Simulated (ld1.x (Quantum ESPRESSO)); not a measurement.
# Pseudopotential generation for Cu: TM, PBE

Task: generate the file, and judge it by its errors in other configurations, its logarithmic derivatives, its ghosts and its cutoff.

The numbers are computed with ld1.x (Quantum ESPRESSO) 7.5 (PBE, scalar-relativistic, spin-unpolarised reference atom).

### 1 Settings

Typed settings, in words:

* element: copper (Cu, Z = 29)
* type: norm-conserving Troullier–Martins (Kleinman–Bylander form)
* frozen core: [Ar]
* valence charge: 11
* reference configuration: 3d10 4s1 4p0
* partial waves: 4s (bound): rc 2.15 bohr; 4p (bound, empty): rc 3.75 bohr; 3d (bound): rc 1.20 bohr
* local potential: the d channel
* core correction: not asked for

The nodes and maxima of the atom's own shells, from an earlier all-electron run, set the scale for the radii.

All-electron outer shells of the reference configuration (PBE, scalar-relativistic, ld1.x):

```
shell  level (eV)  outermost node (bohr)  outermost maximum (bohr)
   3s     -114.70                   0.29                      0.61
   3p      -72.14                   0.26                      0.62
   3d       -5.04                      –                      0.60
   4s       -4.61                   0.89                      2.27
   4p       -0.70                   0.97                      3.65
```

### 2 Generation

File Cu.in:

```
 &input
   title='Cu', zed=29., rel=1, dft='PBE', iswitch=3,
   config='[Ar] 3d10 4s1 4p0',
   nld=3, rlderiv=4.05, eminld=-2.0, emaxld=5.0, deld=0.02
 /
 &inputp
   pseudotype=2, tm=.true., lloc=2,
   nlcc=.false.,
   file_pseudopw='Cu.UPF', file_wfcaegen='ae.wfc', file_wfcncgen='nc.wfc', file_beta='beta', file_chi='chi'
 /
3
4S  1  0   1.00   0.00  2.15  2.15  0.0
4P  2  1   0.00   0.00  3.75  3.75  0.0
3D  3  2  10.00   0.00  1.20  1.20  0.0
 &test
   configts(1)='3d10 4s1 4p0'
 /
```

The run is started by

```sh
$ ld1.x < Cu.in > Cu.out
```

What the program wrote to Cu.out (without the banner and most projector matrices):

```text
     Program LD1 v.7.5
     --------------------------- All-electron run ----------------------------

     Cu
     scalar relativistic calculation

     atomic number is 29.00
     dft =PBE   lsd =0 sic =0 latt =0  beta=0.20 tr2=1.0E-14
     Exchange-correlation= PBE
                           (   1   4   3   4   0   0   0)
     mesh =1199 r(mesh) = 100.25372 a.u. xmin = -7.00 dx = 0.01250
     1 Ry =  13.60569312 eV, c = 137.03599908

     n l     nl                  e(Ry)          e(Ha)          e(eV)
     1 0     1S 1( 2.00)      -650.5489      -325.2745     -8851.1694
     2 0     2S 1( 2.00)       -78.0904       -39.0452     -1062.4738
     2 1     2P 1( 6.00)       -67.3965       -33.6983      -916.9763
     3 0     3S 1( 2.00)        -8.4305        -4.2153      -114.7030
     3 1     3P 1( 6.00)        -5.3024        -2.6512       -72.1430
     3 2     3D 1(10.00)        -0.3703        -0.1851        -5.0378
     4 0     4S 1( 1.00)        -0.3388        -0.1694        -4.6093
     4 1     4P 1( 0.00)        -0.0512        -0.0256        -0.6967

     final scf error:  5.3E-15 reached in  32 iterations

     Etot =   -3309.701531 Ry,   -1654.850765 Ha,  -45030.783357 eV

     Ekin =    3358.932341 Ry,    1679.466170 Ha,   45700.602648 eV
     Encl =   -7969.314771 Ry,   -3984.657386 Ha, -108428.051175 eV
     Eh   =    1435.751702 Ry,     717.875851 Ha,   19534.397054 eV
     Exc  =    -135.070802 Ry,     -67.535401 Ha,   -1837.731883 eV

     normalization and overlap integrals

     s(1S/1S) =  1.000000  <r> =   0.0521  <r2> =    0.0037  r(max) =   0.0341
     s(2S/2S) =  1.000000  <r> =   0.2352  <r2> =    0.0653  r(max) =   0.1960
     s(2P/2P) =  1.000000  <r> =   0.2064  <r2> =    0.0523  r(max) =   0.1585
     s(3S/3S) =  1.000000  <r> =   0.7119  <r2> =    0.5863  r(max) =   0.6112
     s(3P/3P) =  1.000000  <r> =   0.7494  <r2> =    0.6650  r(max) =   0.6189
     s(3D/3D) =  1.000000  <r> =   1.0474  <r2> =    1.5756  r(max) =   0.6036
     s(4S/4S) =  1.000000  <r> =   2.9362  <r2> =   10.2155  r(max) =   2.2710
     s(4P/4P) =  1.000000  <r> =   5.1791  <r2> =   33.4210  r(max) =   3.6517

     ------------------------ End of All-electron run ------------------------

     --------------------- Generating NC pseudopotential ---------------------

      Generating local pot.: lloc=2, matching radius rcloc =   1.2000

      Wfc   4S  rcut= 2.133  Using Troullier-Martins method

      Wfc   4P  rcut= 3.791  Using Troullier-Martins method

     ------------------- End of pseudopotential generation -------------------

     [... the all-electron block is printed once more ...]


     Computing logarithmic derivative in   4.06118
     Computing logarithmic derivative in   4.06118
     Computing the partial wave expansion
     R is outside the sphere for l=    0 j= 0.00
     R is outside the sphere for l=    1 j= 0.00
       no projector for channel:   2

     ---------------------- Testing the pseudopotential ----------------------

     Cu
     scalar relativistic calculation

     atomic number is 29.00   valence charge is 11.00
     dft =PBE   lsd =0 sic =0 latt =0  beta=0.20 tr2=1.0E-14
     mesh =1199 r(mesh) = 100.25372 xmin = -7.00 dx = 0.01250

     n l     nl             e AE (Ry)        e PS (Ry)    De AE-PS (Ry)
     3 2     3D   1(10.00)       -0.37027       -0.37028        0.00001
     1 0     4S   1( 1.00)       -0.33878       -0.33878        0.00000
     2 1     4P   1( 0.00)       -0.05121       -0.05121        0.00000

     eps = 8.4E-15  iter = 37

     Etot =   -3309.701531 Ry,   -1654.850765 Ha,  -45030.783357 eV
     Etotps =   -97.489993 Ry,     -48.744996 Ha,   -1326.418923 eV

     Ekin =     150.670261 Ry,      75.335131 Ha,    2049.973337 eV
     Encl =    -330.956912 Ry,    -165.478456 Ha,   -4502.898183 eV
     Ehrt =      98.104178 Ry,      49.052089 Ha,    1334.775336 eV
     Ecxc =     -15.719160 Ry,      -7.859580 Ha,    -213.870068 eV
     Epseu=       0.411641 Ry,       0.205820 Ha,       5.600656 eV

     ---------------------- End of pseudopotential test ----------------------
```

Wall time 2 s (1 thread, shared host). This counts the later configuration tests of the new file too.

Partial waves on a coarse radial grid (AE all-electron, PS pseudo):

```
r (bohr)    4s AE   4s PS
   0.188   0.1395  0.0261
   0.375  -0.1531  0.0557
   0.562  -0.2493  0.0931
   0.750  -0.1331  0.1428
   0.938   0.0499  0.2083
   1.125   0.2235  0.2896
   1.312   0.3643  0.3806
   1.500   0.4695  0.4693
   1.688   0.5422  0.5407
   1.875   0.5878  0.5876
   2.062   0.6124  0.6124
   2.250   0.6206  0.6206
   2.438   0.6163  0.6163
   2.625   0.6028  0.6028
   2.812   0.5827  0.5827
   3.000   0.5577  0.5577
   3.188   0.5296  0.5296
   3.375   0.4999  0.4999
   3.562   0.4693  0.4693
   3.750   0.4384  0.4384
   3.938   0.4081  0.4081
   4.125   0.3787  0.3787
   4.312   0.3505  0.3505
   4.500   0.3235  0.3235
   4.688   0.2978  0.2978
   4.875   0.2739  0.2739
```

### 3 Testing the new file in other configurations

File Cu.test.in:

```
 &input
   title='Cu', zed=29., rel=1, dft='PBE', iswitch=2,
   config='[Ar] 3d10 4s1 4p0'
 /
 &test
   file_pseudo='Cu.UPF', nconf=8,
   configts(1)='3d10 4s1 4p0',
   configts(2)='3d10 4s0 4p0',
   configts(3)='3d9 4s0 4p0',
   configts(4)='3d8 4s0 4p0',
   configts(5)='3d9 4s2 4p0',
   configts(6)='3d10 4s0.5 4p0',
   configts(7)='3d10 4s0 4p1',
   configts(8)='3d7 4s0 4p0'
 /
```

The run is started by

```sh
$ ld1.x < Cu.test.in > Cu.test.out
```

Cu.test.out, the pseudopotential blocks, each with the warnings that came before it:

```text
     ---------------------- Testing the pseudopotential ----------------------

     Cu
     scalar relativistic calculation

     atomic number is 29.00   valence charge is 11.00
     dft =PBE   lsd =0 sic =0 latt =0  beta=0.20 tr2=1.0E-14
     mesh =1199 r(mesh) = 100.25372 xmin = -7.00 dx = 0.01250

     n l     nl             e AE (Ry)        e PS (Ry)    De AE-PS (Ry)
     3 2     3D   1(10.00)       -0.37027       -0.37028        0.00001
     1 0     4S   1( 1.00)       -0.33878       -0.33878        0.00000
     2 1     4P   1( 0.00)       -0.05121       -0.05121        0.00000

     eps = 4.8E-15  iter = 40

     Etot =   -3309.701531 Ry,   -1654.850765 Ha,  -45030.783357 eV
     Etotps =   -97.489993 Ry,     -48.744996 Ha,   -1326.418921 eV

     Ekin =     150.670261 Ry,      75.335131 Ha,    2049.973340 eV
     Encl =    -330.956912 Ry,    -165.478456 Ha,   -4502.898185 eV
     Ehrt =      98.104178 Ry,      49.052089 Ha,    1334.775336 eV
     Ecxc =     -15.719160 Ry,      -7.859580 Ha,    -213.870068 eV
     Epseu=       0.411641 Ry,       0.205820 Ha,       5.600656 eV

     ---------------------- End of pseudopotential test ----------------------

     ---------------------- Testing the pseudopotential ----------------------

     Cu
     [...]
     n l     nl             e AE (Ry)        e PS (Ry)    De AE-PS (Ry)
     3 2     3D   1(10.00)       -1.00387       -0.99869       -0.00518  !
     1 0     4S   1( 0.00)       -0.87409       -0.87317       -0.00091
     2 1     4P   1( 0.00)       -0.48142       -0.48198        0.00056

     eps = 5.5E-15  iter = 18

     Etot =   -3309.102669 Ry,   -1654.551334 Ha,  -45022.635421 eV
     Etotps =   -96.891309 Ry,     -48.445654 Ha,   -1318.273413 eV
     dEtot_ae =       0.598862 Ry
     dEtot_ps =       0.598684 Ry,   Delta E=       0.000178 Ry

     [...]
     ---------------------- End of pseudopotential test ----------------------

     Warning: n=2, l=1 expected 0 nodes, found 1
     ---------------------- Testing the pseudopotential ----------------------

     Cu
     [...]
     n l     nl             e AE (Ry)        e PS (Ry)    De AE-PS (Ry)
     3 2     3D   1( 9.00)       -2.17762       -2.18007        0.00244
     1 0     4S   1( 0.00)       -1.64243       -1.63406       -0.00837  !
     2 1     4P   1( 0.00)       -1.12816       -1.41962        0.29146  !

     eps = 4.9E-15  iter = 14

     Etot =   -3307.534761 Ry,   -1653.767381 Ha,  -45001.302955 eV
     Etotps =   -95.326337 Ry,     -47.663168 Ha,   -1296.980885 eV
     dEtot_ae =       2.166770 Ry
     dEtot_ps =       2.163656 Ry,   Delta E=       0.003114 Ry

     [...]
     ---------------------- End of pseudopotential test ----------------------

     Warning: n=1, l=0 expected 0 nodes, found 1
     ---------------------- Testing the pseudopotential ----------------------

     Cu
     [...]
     n l     nl             e AE (Ry)        e PS (Ry)    De AE-PS (Ry)
     3 2     3D   1( 8.00)       -3.59499       -3.62882        0.03383  !
     1 0     4S   1( 0.00)       -2.53770       -3.00454        0.46684  !
     2 1     4P   1( 0.00)       -1.91536       -1.91536        0.00000

     eps = 1.5E-15  iter = 12

     Etot =   -3304.666857 Ry,   -1652.333428 Ha,  -44962.283127 eV
     Etotps =   -92.442240 Ry,     -46.221120 Ha,   -1257.740754 eV
     dEtot_ae =       5.034674 Ry
     dEtot_ps =       5.047752 Ry,   Delta E=      -0.013078 Ry

     [...]
     ---------------------- End of pseudopotential test ----------------------

     ---------------------- Testing the pseudopotential ----------------------

     Cu
     [...]
     n l     nl             e AE (Ry)        e PS (Ry)    De AE-PS (Ry)
     3 2     3D   1( 9.00)       -0.69958       -0.71242        0.01284  !
     1 0     4S   1( 2.00)       -0.42717       -0.42430       -0.00287
     2 1     4P   1( 0.00)       -0.08609       -0.08533       -0.00076

     eps = 3.1E-15  iter = 31

     Etot =   -3309.556741 Ry,   -1654.778371 Ha,  -45028.813395 eV
     Etotps =   -97.338542 Ry,     -48.669271 Ha,   -1324.358329 eV
     dEtot_ae =       0.144790 Ry
     dEtot_ps =       0.151451 Ry,   Delta E=      -0.006661 Ry

     [...]
     ---------------------- End of pseudopotential test ----------------------

     ---------------------- Testing the pseudopotential ----------------------

     Cu
     [...]
     n l     nl             e AE (Ry)        e PS (Ry)    De AE-PS (Ry)
     3 2     3D   1(10.00)       -0.67108       -0.66898       -0.00210
     1 0     4S   1( 0.50)       -0.59517       -0.59504       -0.00013
     2 1     4P   1( 0.00)       -0.25132       -0.25153        0.00021

     eps = 5.3E-16  iter = 32

     Etot =   -3309.469123 Ry,   -1654.734561 Ha,  -45027.621283 eV
     Etotps =   -97.257579 Ry,     -48.628790 Ha,   -1323.256778 eV
     dEtot_ae =       0.232408 Ry
     dEtot_ps =       0.232413 Ry,   Delta E=      -0.000005 Ry

     [...]
     ---------------------- End of pseudopotential test ----------------------

     ---------------------- Testing the pseudopotential ----------------------

     Cu
     [...]
     n l     nl             e AE (Ry)        e PS (Ry)    De AE-PS (Ry)
     3 2     3D   1(10.00)       -0.52571       -0.52205       -0.00365
     1 0     4S   1( 0.00)       -0.44612       -0.44518       -0.00094
     2 1     4P   1( 1.00)       -0.12603       -0.12596       -0.00008

     eps = 2.1E-15  iter = 30

     Etot =   -3309.397502 Ry,   -1654.698751 Ha,  -45026.646835 eV
     Etotps =   -97.186258 Ry,     -48.593129 Ha,   -1322.286405 eV
     dEtot_ae =       0.304029 Ry
     dEtot_ps =       0.303734 Ry,   Delta E=       0.000294 Ry

     [...]
     ---------------------- End of pseudopotential test ----------------------

     ---------------------- Testing the pseudopotential ----------------------

     Cu
     [...]
     n l     nl             e AE (Ry)        e PS (Ry)    De AE-PS (Ry)
     3 2     3D   1( 7.00)       -5.21378       -5.30254        0.08875  !
     1 0     4S   1( 0.00)       -3.53893       -3.53893        0.00000
     2 1     4P   1( 0.00)       -2.81949       -2.81949        0.00000

     eps = 2.8E-15  iter = 11

     Etot =   -3300.278327 Ry,   -1650.139164 Ha,  -44902.574139 eV
     Etotps =   -87.993734 Ry,     -43.996867 Ha,   -1197.215745 eV
     dEtot_ae =       9.423204 Ry
     dEtot_ps =       9.496258 Ry,   Delta E=      -0.073055 Ry

     [...]
     ---------------------- End of pseudopotential test ----------------------
```

Energies count from the reference configuration 3d10 4s1 4p0; the error is all-electron less pseudo. A star marks tests that logged a warning.

| valence configuration | charge | ΔE all-electron (eV) | error AE − PS (meV) |
| --- | --- | --- | --- |
| 3d10 4s0 4p0 | +1 | 8.148 | +2.4 |
| 3d9 4s0 4p0 * | +2 | 29.480 | +42 |
| 3d8 4s0 4p0 * | +3 | 68.500 | -178 |
| 3d9 4s2 4p0 | 0 | 1.970 | -91 |
| 3d10 4s0.5 4p0 | +0.5 | 3.162 | -0.1 |
| 3d10 4s0 4p1 | 0 | 4.137 | +4.0 |
| 3d7 4s0 4p0 | +4 | 128.209 | -994 |

### 4 Logarithmic derivatives

Taken from the files of the generation run. The phase is arctan(r·u′/u) with u = r·R, unwrapped, with energies in Ry. A pole is an energy at which the radial function vanishes at the test radius. The pseudo phase is shifted by a multiple of π to meet the all-electron one at the reference energy. Levels narrower than the energy grid can be missing from the poles. The last column is the largest difference on the grid between −1 and +1 Ry.

```tsv
channel	radius (bohr)	reference (Ry)	poles AE	poles PS	window around the reference with phases within 0.05 rad (Ry)	largest difference near zero (rad)
s	4.06	-0.34	-0.10, 2.53	-0.10, 2.30, 4.36	below 0.8	0.076
p	4.06	-0.05	0.48, 3.20	0.48, 2.91	below 1.2	0.009
d	4.06	-0.37	-0.36, 1.51, 4.46	-0.36, 1.52, 4.57	below 2.5	0.014
```

Phases (rad) along the scan:

```
E (Ry)    s AE    s PS    d AE    d PS
 -2.00   1.381   1.381   1.403   1.403
 -1.52   1.345   1.345   1.381   1.381
 -1.04   1.268   1.268   1.347   1.347
 -0.56   0.829   0.829   1.271   1.271
 -0.08  -1.588  -1.588  -1.942  -1.942
  0.40  -1.844  -1.848  -2.502  -2.497
  0.88  -2.469  -2.545  -4.333  -4.327
  1.36  -4.275  -4.334  -4.665  -4.661
  1.84  -4.581  -4.610  -4.800  -4.794
  2.32  -4.682  -4.715  -4.977  -4.958
  2.80  -4.747  -4.812  -6.179  -5.891
  3.28  -4.810  -5.160  -7.593  -7.553
  3.76  -4.913  -7.658  -7.760  -7.745
  4.24  -5.288  -7.832  -7.830  -7.819
  4.72  -7.295  -7.912  -7.880  -7.868
```

### 5 Plane-wave convergence, by spherical Bessel functions

This step uses the generator's waves and projectors in a separate script. Basis: spherical Bessel functions vanishing at 20 bohr, q² up to the cutoff; potential fixed at the reference.

All-electron valence levels (Ry): 4s -0.3388, 4p -0.0512, 3d -0.3703. The lowest levels of each channel (Ry) by cutoff; the last column sums, over occupied levels, occupation times the distance from the level at 400 Ry. A positive value at high cutoff is not a bound level.

| cutoff (Ry) | s #1 | s #2 | p #1 | p #2 | d #1 | f #1 | Σ f·Δε (mRy) |
| --- | --- | --- | --- | --- | --- | --- | --- |
| 8 | -1.1025 | -0.3341 | -0.0511 | 0.0556 | 0.0630 | 0.1122 | 4337.7 |
| 25 | -15.3581 | -0.3384 | -0.6850 | -0.0511 | 0.0629 | 0.1122 | 4332.0 |
| 50 | -22.5285 | -0.3388 | -6.1472 | -0.0511 | 0.0625 | 0.1122 | 4327.4 |
| 100 | -24.4157 | -0.3388 | -9.1862 | -0.0511 | -0.2301 | 0.1122 | 1402.1 |
| 180 | -24.4600 | -0.3388 | -9.3792 | -0.0511 | -0.3699 | 0.1122 | 3.4 |
| 300 | -24.4631 | -0.3388 | -9.3814 | -0.0511 | -0.3702 | 0.1122 | 0.7 |
| 400 | -24.4631 | -0.3388 | -9.3815 | -0.0511 | -0.3703 | 0.1122 | 0.0 |

The sum stays within 10 mRy from 180 Ry and within 1 mRy from 300 Ry. The sum leaves out empty levels, which can need more. Ghost test: ghost states, bound below the all-electron valence or empty levels of the same l: s at -332.8 eV, p at -127.6 eV.

### 6 Outcome

```
                                                quantity                             value
               cutoffs for 10 and 1 mRy, occupied levels                 180 Ry and 300 Ry
                                            bound ghosts  s at -332.84 eV, p at -127.64 eV
                            largest test error (AE − PS)         -994 meV, for 3d7 4s0 4p0
largest phase difference near zero energy, channels read                         0.076 rad
```

**Reading.** It has a bound ghost (s, p), a state that the atom doesn't have, and that rules the file out. The worst unpolarised test, 3d7 4s0 4p0, is off by 994 meV on 128.2 eV; by total energies transferability rates as poor. That test lies far up in energy; among those under 40 eV, nearer to bonding, the largest error is 91 meV. It counts as very hard, with 180 Ry needed at the looser tolerance. The slowest occupied level is 3d: taken alone it needs 180 Ry to come within 1 mRy, against 21 Ry for 4s. Near zero energy the largest phase difference among the channels read is 0.08 rad, in the s channel. These are tests on the free atom; a crystal test is still owed.
